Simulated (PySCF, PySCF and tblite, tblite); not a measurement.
# C₇H₁₅+: a path driven as a shift of bonds, and NMR exchange, part 2 of 3

PySCF and tblite. Atoms count from 0. The steps go on from the part before.

### Step 11. Shieldings, start: PBE0/pcSseg-1

The job: settings as JSON, then the geometry in Å.

```
{"job": {"kind": "nmr", "xc": "PBE0", "basis": "pcSseg-1", "pop": false}, "charge": 1, "multiplicity": 1}
C      1.556183    -1.026757     0.838133
C      0.863907     0.029317     0.096525
C      1.677913     1.064707    -0.537322
C     -0.599990     0.049448     0.012863
C     -0.722313    -0.727610    -1.362775
C     -1.318010    -0.742881     1.104665
C     -1.214925     1.443309    -0.143560
H      1.068308    -2.006388     0.727610
H      1.416390    -0.777279     1.911154
H      2.629267    -1.089219     0.626099
H      1.926133     1.753335     0.301948
H      2.641591     0.684276    -0.903547
H      1.156198     1.667426    -1.287824
H     -0.325961    -1.750676    -1.312731
H     -1.806204    -0.787777    -1.547225
H     -0.259970    -0.189582    -2.200902
H     -1.161227    -0.283902     2.092774
H     -1.008320    -1.795484     1.154555
H     -2.398031    -0.733196     0.902968
H     -0.844659     1.989834    -1.020737
H     -2.301746     1.336739    -0.264181
H     -1.036402     2.054351     0.753619
```

Output:

```text
coarse grid: 16904 points
cycle   1  E = -275.0106085075  dE =  7.218e-01  |g| = 4.665e-01  |ddm| = 3.864e+00
cycle   2  E = -274.9787205488  dE =  3.189e-02  |g| = 5.999e-01  |ddm| = 9.984e-01
cycle   3  E = -275.0640816217  dE = -8.536e-02  |g| = 7.444e-02  |ddm| = 5.172e-01
cycle   4  E = -275.0652966210  dE = -1.215e-03  |g| = 2.824e-02  |ddm| = 8.700e-02
cycle   5  E = -275.0654960742  dE = -1.995e-04  |g| = 4.428e-03  |ddm| = 2.638e-02
cycle   6  E = -275.0655000700  dE = -3.996e-06  |g| = 1.900e-03  |ddm| = 5.630e-03
final grid: 159040 points
cycle   7  E = -275.1106990632  dE = -8.605e-05  |g| = 8.364e-03  |ddm| = 6.576e-02
cycle   8  E = -275.1106976766  dE =  1.387e-06  |g| = 8.749e-03  |ddm| = 1.349e-02
cycle   9  E = -275.1107168743  dE = -1.920e-05  |g| = 6.292e-04  |ddm| = 6.922e-03
cycle  10  E = -275.1107169448  dE = -7.054e-08  |g| = 3.423e-04  |ddm| = 1.131e-03
cycle  11  E = -275.1107169733  dE = -2.855e-08  |g| = 4.719e-05  |ddm| = 3.218e-04
cycle  12  E = -275.1107169738  dE = -4.482e-10  |g| = 2.125e-05  |ddm| = 5.632e-05
converged SCF energy = -275.1107169738

GIAO shielding tensors (ppm)
atom      isotropic    diamagn.    paramagn.     s11        s22        s33       span
  0 C      140.632     251.010    -110.378    107.266    153.228    161.401     54.135
  1 C     -150.404     269.425    -419.829   -324.883   -275.018    148.688    473.571
  2 C      138.745     250.758    -112.013    102.953    151.673    161.610     58.658
  3 C      112.959     252.297    -139.338     77.934    113.600    147.343     69.410
  4 C      145.696     251.747    -106.051    106.039    147.487    183.562     77.523
  5 C      157.884     248.568     -90.684    143.280    149.203    181.168     37.888
  6 C      158.217     248.259     -90.041    140.309    151.273    183.070     42.761
  7 H       27.175      30.742      -3.567     23.005     28.159     30.361      7.356
  8 H       28.132      29.002      -0.870     23.518     27.635     33.243      9.725
  9 H       27.533      29.017      -1.484     23.730     27.236     31.634      7.904
 10 H       28.125      28.149      -0.024     24.240     26.595     33.541      9.301
 11 H       27.279      28.582      -1.304     23.829     26.482     31.525      7.696
 12 H       27.167      31.319      -4.152     22.844     28.729     29.928      7.084
 13 H       30.207      31.972      -1.764     25.981     28.303     36.338     10.357
 14 H       28.535      30.914      -2.379     25.603     25.792     34.211      8.608
 15 H       30.030      31.956      -1.926     25.849     28.276     35.965     10.116
 16 H       29.767      31.189      -1.422     26.231     26.629     36.441     10.210
 17 H       29.386      31.649      -2.263     25.242     28.179     34.737      9.494
 18 H       29.410      30.581      -1.171     25.171     27.939     35.120      9.950
 19 H       29.255      31.550      -2.295     24.906     28.172     34.687      9.781
 20 H       29.366      30.556      -1.190     25.229     27.850     35.018      9.788
 21 H       29.753      31.095      -1.341     25.976     26.671     36.613     10.637
```

It took 28 s on 1 thread of Intel Xeon Platinum 8375C at 2.90GHz, shared host; peak memory 0.91 GiB.

Key values: HOMO -14.07 eV, LUMO -7.81 eV.

### Step 12. Shieldings, saddle of leg 1: PBE0/pcSseg-1

The job: settings as JSON, then the geometry in Å.

```
{"job": {"kind": "nmr", "xc": "PBE0", "basis": "pcSseg-1", "pop": false}, "charge": 1, "multiplicity": 1}
C      1.498432    -0.314714     1.428089
C      1.044830    -0.165903     0.118223
C      1.842920     0.720301    -0.811582
C     -0.628906    -0.115785    -0.042066
C     -0.976545    -0.591106    -1.444397
C     -1.284824    -1.005605     1.001394
C     -0.997082     1.351521     0.156953
H      1.055956    -1.261825    -0.154451
H      1.008112    -1.010933     2.118409
H      2.377636     0.222611     1.812980
H      1.823567     1.764526    -0.469423
H      2.892471     0.396396    -0.851703
H      1.448609     0.690422    -1.834055
H     -0.741450    -1.655907    -1.593049
H     -2.060426    -0.467874    -1.590609
H     -0.481346    -0.004963    -2.229973
H     -1.187096    -0.611345     2.023750
H     -0.909925    -2.041567     0.974215
H     -2.361342    -1.059328     0.781559
H     -0.540824     2.009186    -0.594927
H     -2.089585     1.437848     0.039580
H     -0.733181     1.714043     1.161084
```

Output:

```text
coarse grid: 16904 points
cycle   1  E = -274.9523334481  dE =  6.800e-01  |g| = 4.585e-01  |ddm| = 3.824e+00
cycle   2  E = -274.8941955649  dE =  5.814e-02  |g| = 6.473e-01  |ddm| = 1.119e+00
cycle   3  E = -275.0050561611  dE = -1.109e-01  |g| = 1.622e-01  |ddm| = 6.722e-01
cycle   4  E = -275.0116522269  dE = -6.596e-03  |g| = 3.796e-02  |ddm| = 1.625e-01
cycle   5  E = -275.0119769892  dE = -3.248e-04  |g| = 9.859e-03  |ddm| = 3.685e-02
cycle   6  E = -275.0120015862  dE = -2.460e-05  |g| = 1.952e-03  |ddm| = 1.100e-02
cycle   7  E = -275.0120026273  dE = -1.041e-06  |g| = 2.451e-04  |ddm| = 2.694e-03
final grid: 159040 points
cycle   8  E = -275.0574296108  dE = -8.231e-05  |g| = 9.420e-03  |ddm| = 5.187e-02
cycle   9  E = -275.0574236312  dE =  5.980e-06  |g| = 1.064e-02  |ddm| = 1.692e-02
cycle  10  E = -275.0574523361  dE = -2.870e-05  |g| = 1.784e-03  |ddm| = 9.680e-03
cycle  11  E = -275.0574531284  dE = -7.923e-07  |g| = 4.473e-04  |ddm| = 1.885e-03
cycle  12  E = -275.0574531808  dE = -5.236e-08  |g| = 7.148e-05  |ddm| = 4.309e-04
cycle  13  E = -275.0574531819  dE = -1.120e-09  |g| = 3.036e-05  |ddm| = 1.146e-04
cycle  14  E = -275.0574531822  dE = -2.345e-10  |g| = 5.911e-06  |ddm| = 3.017e-05
converged SCF energy = -275.0574531822

GIAO shielding tensors (ppm)
atom      isotropic    diamagn.    paramagn.     s11        s22        s33       span
  0 C     -123.251     256.026    -379.276   -344.001   -177.941    152.190    496.191
  1 C       63.778     260.734    -196.957    -17.590     44.279    164.643    182.233
  2 C      170.254     245.751     -75.497    160.513    164.714    185.535     25.022
  3 C       66.396     250.269    -183.873     13.137     30.033    156.017    142.880
  4 C      147.588     249.178    -101.590    122.520    140.160    180.083     57.563
  5 C      146.764     250.226    -103.462    126.932    139.151    174.210     47.278
  6 C      132.630     248.940    -116.310     93.347    124.939    179.605     86.258
  7 H       25.999      33.085      -7.086     22.990     25.450     29.556      6.567
  8 H       18.828      30.606     -11.778      5.118     22.419     28.947     23.829
  9 H       19.347      28.851      -9.503      7.848     22.705     27.489     19.642
 10 H       28.856      29.443      -0.587     24.557     27.441     34.569     10.012
 11 H       29.063      27.646       1.417     25.006     25.989     36.194     11.188
 12 H       29.010      29.942      -0.932     23.624     29.836     33.570      9.946
 13 H       29.332      31.148      -1.816     25.801     27.397     34.800      8.999
 14 H       29.600      30.399      -0.799     26.462     27.173     35.165      8.703
 15 H       28.669      31.306      -2.637     24.633     28.834     32.540      7.907
 16 H       29.282      31.797      -2.515     26.318     26.549     34.980      8.662
 17 H       28.856      31.591      -2.735     25.681     27.087     33.801      8.119
 18 H       28.839      30.209      -1.370     25.361     26.920     34.235      8.874
 19 H       28.182      31.350      -3.168     25.383     28.001     31.162      5.779
 20 H       29.300      30.355      -1.055     26.114     26.474     35.313      9.199
 21 H       30.024      31.663      -1.639     27.174     27.360     35.537      8.362
```

Wall time 39 s (1 thread of Intel Xeon Platinum 8375C at 2.90GHz, shared host); peak memory 0.91 GiB.

In short: HOMO -13.79 eV, LUMO -8.93 eV.

The fields below are evaluated on a grid from the run's orbitals.

Frontier orbitals at PBE0/pcSseg-1, with the share of their density that lies nearest to each atom:

| orbital | energy (eV) | lies on |
| --- | --- | --- |
| HOMO | -13.79 | C1 18 %; C3 13 %; C0 10 % |
| LUMO | -8.93 | C0 49 %; H7, H9 about 10 % each; C3 9 % |

ELF in a plane through or near 8 of the atoms.

Ten even steps from ' ' (0.00) to '@' (1.00):
```
                                                        
                                                        
                                                        
                    ..##@@++                            
            ..::::..**@@@@@@==    ..                    
            **%%##++##@@@@@@--  ::--::..                
          ..##@@%%##..++%%++  ..++**==--::::..          
            ::******::++++    --++..--**%%@@##          
                ..==%%##++--::**##::++@@@@@@@@::        
        ::##%%++--++++**--%%**==##**==**@@@@##          
        ##@@@@@@****@@****##++==**==                    
        ##@@@@@@..--**==....++%%%%******==              
        ..++++++%%@@@@##  ..++**==%%@@@@@@%%..          
              --@@@@@@%%  **@@@@####@@@@@@@@..          
              --@@@@@@==  %%@@@@##::##@@@@--            
                ++##**    ##@@@@++  ..::..              
                            ....                        
                                                        
                                                        
                                                        
```
The map spans 11.0 Å across and 10.1 Å up, centred on the molecule. Atoms in the plane (x, y in Å): C0 (-1.3, 1.6), C1 (-1.0, 0.3), C2 (-2.0, -0.8), C5 (1.5, 1.1), H8 (-0.6, 2.5), H12 (-1.6, -1.8), H14 (2.1, -1.6), H18 (2.6, 0.8).

log10 of the density (e/Å³) in the same plane.

Ten even steps from '0' (-4.0) to '9' (1.4):
```
0000000000000000000000000000
0000000000000000000000000000
0000000011122110000000000000
0000001223344432222210000000
0000013445566554444322100000
0000124556677654555433210000
0000134567877655676654320000
0000134567777556787765421000
0001234456777666787776431000
0012345666798777776665421000
0012456777777778765544320000
0012457789765667776654210000
0012345677765567777764310000
0001234567765667777654210000
0000123455554566655543100000
0000012334433455444332100000
0000000111112233322110000000
0000000000000011100000000000
0000000000000000000000000000
0000000000000000000000000000
```
The map spans 11.0 Å across and 10.1 Å up, centred on the molecule. Atoms in the plane (x, y in Å): C0 (-1.3, 1.6), C1 (-1.0, 0.3), C2 (-2.0, -0.8), C5 (1.5, 1.1), H8 (-0.6, 2.5), H12 (-1.6, -1.8), H14 (2.1, -1.6), H18 (2.6, 0.8).

On the surface of density 0.002 e/bohr³ the electrostatic potential runs from 3.59 to 6.15 V.

### Step 13. Shieldings, end: PBE0/pcSseg-1

The job: settings as JSON, then the geometry in Å.

```
{"job": {"kind": "nmr", "xc": "PBE0", "basis": "pcSseg-1", "pop": false}, "charge": 1, "multiplicity": 1}
C      0.850432    -0.586995     0.593539
C      1.627258    -0.190228    -0.516600
C      2.348592     1.053547    -0.650082
C     -0.743091    -0.213950     0.207948
C     -1.158541    -0.940764    -1.063041
C     -1.504669    -0.745851     1.417467
C     -0.900363     1.292820     0.086190
H      1.664622    -0.873310    -1.378551
H      0.820842    -1.676318     0.728629
H      1.065733    -0.036180     1.517790
H      2.190802     1.769630     0.165127
H      3.422500     0.749527    -0.658301
H      2.214295     1.502095    -1.650386
H     -0.939099    -2.018079    -1.015882
H     -2.247393    -0.838207    -1.185170
H     -0.693684    -0.521174    -1.968020
H     -1.190708    -0.262279     2.353296
H     -1.402832    -1.834877     1.525610
H     -2.572840    -0.520459     1.266441
H     -0.405958     1.708243    -0.804304
H     -1.972889     1.522558    -0.008538
H     -0.534876     1.822242     0.978948
```

Output:

```text
coarse grid: 16904 points
cycle   1  E = -274.9901547220  dE =  6.718e-01  |g| = 4.520e-01  |ddm| = 3.816e+00
cycle   2  E = -274.9537454247  dE =  3.641e-02  |g| = 5.888e-01  |ddm| = 9.476e-01
cycle   3  E = -275.0411216466  dE = -8.738e-02  |g| = 1.202e-01  |ddm| = 5.422e-01
cycle   4  E = -275.0445870568  dE = -3.465e-03  |g| = 3.380e-02  |ddm| = 1.207e-01
cycle   5  E = -275.0448511462  dE = -2.641e-04  |g| = 8.534e-03  |ddm| = 3.102e-02
cycle   6  E = -275.0448697119  dE = -1.857e-05  |g| = 1.768e-03  |ddm| = 9.111e-03
cycle   7  E = -275.0448705105  dE = -7.986e-07  |g| = 2.773e-04  |ddm| = 2.183e-03
final grid: 159040 points
cycle   8  E = -275.0896633555  dE = -7.345e-05  |g| = 9.498e-03  |ddm| = 5.032e-02
cycle   9  E = -275.0896557106  dE =  7.645e-06  |g| = 1.095e-02  |ddm| = 1.709e-02
cycle  10  E = -275.0896866131  dE = -3.090e-05  |g| = 1.554e-03  |ddm| = 9.930e-03
cycle  11  E = -275.0896872013  dE = -5.882e-07  |g| = 3.914e-04  |ddm| = 1.659e-03
cycle  12  E = -275.0896872382  dE = -3.687e-08  |g| = 9.859e-05  |ddm| = 3.702e-04
cycle  13  E = -275.0896872404  dE = -2.226e-09  |g| = 3.323e-05  |ddm| = 1.141e-04
cycle  14  E = -275.0896872407  dE = -2.641e-10  |g| = 3.733e-06  |ddm| = 2.821e-05
converged SCF energy = -275.0896872407

GIAO shielding tensors (ppm)
atom      isotropic    diamagn.    paramagn.     s11        s22        s33       span
  0 C       94.004     256.896    -162.893     30.306     94.704    157.001    126.696
  1 C     -131.125     260.825    -391.951   -342.070   -210.950    159.645    501.715
  2 C      134.985     251.571    -116.586     92.670    151.596    160.689     68.019
  3 C       85.100     251.966    -166.866     43.649     53.533    158.118    114.469
  4 C      147.868     250.151    -102.283    132.092    134.773    176.739     44.647
  5 C      137.433     247.766    -110.333    109.261    122.757    180.281     71.021
  6 C      149.145     250.840    -101.695    133.711    137.875    175.849     42.138
  7 H       19.637      32.025     -12.388      8.174     22.749     27.989     19.815
  8 H       26.557      33.129      -6.572     24.074     25.649     29.946      5.872
  9 H       27.086      33.994      -6.907     23.426     27.464     30.368      6.942
 10 H       27.391      29.729      -2.338     24.531     28.048     29.594      5.063
 11 H       27.397      23.464       3.933     23.379     25.143     33.668     10.288
 12 H       27.019      27.304      -0.285     24.767     25.271     31.019      6.252
 13 H       28.956      31.556      -2.600     26.073     27.146     33.648      7.575
 14 H       29.426      30.649      -1.224     26.105     26.841     35.332      9.227
 15 H       29.922      32.402      -2.481     26.072     28.548     35.145      9.073
 16 H       29.016      30.264      -1.249     25.723     27.399     33.925      8.201
 17 H       28.921      30.238      -1.317     25.731     27.251     33.781      8.049
 18 H       29.418      29.670      -0.252     26.322     26.640     35.293      8.971
 19 H       30.011      33.260      -3.249     26.386     29.077     34.570      8.184
 20 H       29.403      31.092      -1.689     25.889     26.986     35.335      9.446
 21 H       29.310      32.203      -2.893     26.887     27.132     33.910      7.023
```

Run time: 32 s. Hardware: 1 thread of Intel Xeon Platinum 8375C at 2.90GHz, shared host; peak memory 0.9 GiB.

This run: HOMO -13.73 eV, LUMO -8.35 eV.

### Step 14. Barriers, rates and exchange

The job: settings as JSON, then the geometry in Å.

```
{"job": {"smiles": "C[C+](C)C(C)(C)C", "charge": 1, "mult": 1, "motion": "shift", "what": "1,2-shift in a cation", "atoms": [7, 0, 1], "drives": [{"terms": [["d", [7, 0], 1], ["d", [7, 1], -1]], "neg": true, "n": 14}], "study": "path", "level": {"kind": "nmr", "xc": "PBE0", "basis": "pcSseg-1"}, "fields": [270, 360, 500], "first": 2, "seed": 433, "refine": {"xc": "PBE0", "basis": "def2-SVP"}, "kind": "path"}, "charge": 1, "multiplicity": 1}
C      1.554527    -0.999620     0.871942
C      0.874327     0.033630     0.108770
C      1.682931     1.051777    -0.539303
C     -0.588201     0.039730     0.001132
C     -0.764746    -0.713758    -1.361259
C     -1.310160    -0.750273     1.092581
C     -1.202490     1.437558    -0.133673
H      1.191110    -1.997136     0.615303
H      1.283954    -0.890448     1.928755
H      2.636046    -0.966887     0.771520
H      1.868636     1.825720     0.218493
H      2.663927     0.682195    -0.835574
H      1.189698     1.557000    -1.365771
H     -0.393278    -1.733188    -1.310306
H     -1.833607    -0.745804    -1.559306
H     -0.278607    -0.196912    -2.183206
H     -1.115102    -0.316018     2.070568
H     -1.023131    -1.797456     1.110260
H     -2.381901    -0.709597     0.920649
H     -0.875745     1.958982    -1.027818
H     -2.283707     1.348958    -0.186312
H     -0.956349     2.043534     0.734664
```

Output:

```text
stationary points (kcal/mol above the start)
  n  kind          group   xTB      DFT    lowest mode
  0  minimum      C1       0.00     0.00      52.2
  1  saddle       C1      32.40    33.44    -423.5
  2  minimum      C1      12.06    13.51      60.2

GFN2-xTB energies: T/K, barrier G, reaction G (kcal/mol), k forward, k back (1/s)
 150.00    31.52    12.14   3.78e-34   1.83e-16
 200.00    31.68    12.17   1.02e-22   2.02e-09
 250.00    31.85    12.21   7.51e-16   3.54e-05
 298.15    32.02    12.25    2.1e-11     0.0201
 350.00    32.21    12.30   5.66e-08       2.71
 400.00    32.39    12.35   1.68e-05         94
 500.00    32.75    12.45     0.0505    1.4e+04

PBE0-D3(BJ)/def2-SVP energies: T/K, barrier G, reaction G (kcal/mol), k forward, k back (1/s)
 150.00    33.06    13.85   2.16e-36   3.26e-16
 200.00    33.22    13.88   2.11e-24   3.11e-09
 250.00    33.39    13.92   3.38e-17   4.99e-05
 298.15    33.56    13.96   1.56e-12     0.0268
 350.00    33.75    14.01   6.18e-09       3.47
 400.00    33.93    14.06   2.42e-06        117
 500.00    34.29    14.16     0.0107   1.66e+04

PBE0/pcSseg-1 + D3(BJ) energies: T/K, barrier G, reaction G (kcal/mol), k forward, k back (1/s)
 150.00    32.55    13.59   1.16e-35   7.21e-16
 200.00    32.71    13.62   7.44e-24   5.65e-09
 250.00    32.89    13.66   9.28e-17   8.04e-05
 298.15    33.06    13.70   3.64e-12       0.04
 350.00    33.25    13.75   1.27e-08       4.88
 400.00    33.43    13.80   4.55e-06        157
 500.00    33.79    13.90     0.0177   2.11e+04
```

Barriers by level (kcal/mol; entropies in cal/(mol K)). Zero-point and thermal terms come from xTB in every row. ΔG‡ leaves symmetry out; the rate counts one path; effective ΔG‡, where given, is the barrier that would give that rate by Eyring's equation alone:

| level | ΔE‡ | with zero-point | ΔH‡ | ΔS‡ | ΔG‡ (298 K) | ΔE of reaction | k at 298 K (1/s) | effective ΔG‡ |
| --- | --- | --- | --- | --- | --- | --- | --- | --- |
| GFN2-xTB | 32.40 | 31.25 | 30.66 | -4.5 | 32.02 | 12.06 | 2.1e-11 | 32.02 |
| PBE0-D3(BJ)/def2-SVP | 33.94 | 32.79 | 32.21 | -4.5 | 33.56 | 13.77 | 1.6e-12 | 33.56 |
| PBE0/pcSseg-1 + D3(BJ) | 33.44 | 32.29 | 31.70 | -4.5 | 33.06 | 13.51 | 3.6e-12 | 33.06 |

Sites that the driver pairs across this motion, and where their lines would merge (no couplings; faster rotations or exchange between molecules can average them sooner):

| nucleus | sites: shielding (ppm) | proton frequency (MHz) | spread (Hz) | coalescence (K) | lines at 298 K |
| --- | --- | --- | --- | --- | --- |
| ¹³C | C0: 140.6; C0 (end): 94.0 | 500 | 5864 | not given | – |
| ¹H | H7, H8, H9: 27.61; H7 (end): 19.64; H8 (end): 26.56; H9 (end): 27.09 | 500 | 3988 | not given | – |
| ¹³C | C3: 113.0; C3 (end): 85.1 | 500 | 3503 | not given | – |
| ¹³C | C1: -150.4; C1 (end): -131.1 | 500 | 2424 | not given | – |
| ¹³C | C4, C5, C6: 153.9; C4, C5, C6 (end): 144.8 | 500 | 1146 | not given | – |
| ¹³C | C2: 138.7; C2 (end): 135.0 | 500 | 473 | not given | – |
| ¹H | H10, H11, H12: 27.52; H10, H11, H12 (end): 27.27 | 500 | 127 | not given | – |
| ¹H | H13, H14, H15 and 6 more: 29.52; H13, H14, H15 and 6 more (end): 29.38 | 500 | 74 | not given | – |

A dash: the driver gave no coalescence for this row (it judged the minor form too scarce).

Rows that set an atom against itself at the end compare its shielding in the two forms.

(Part 2 of 3 ends here.)
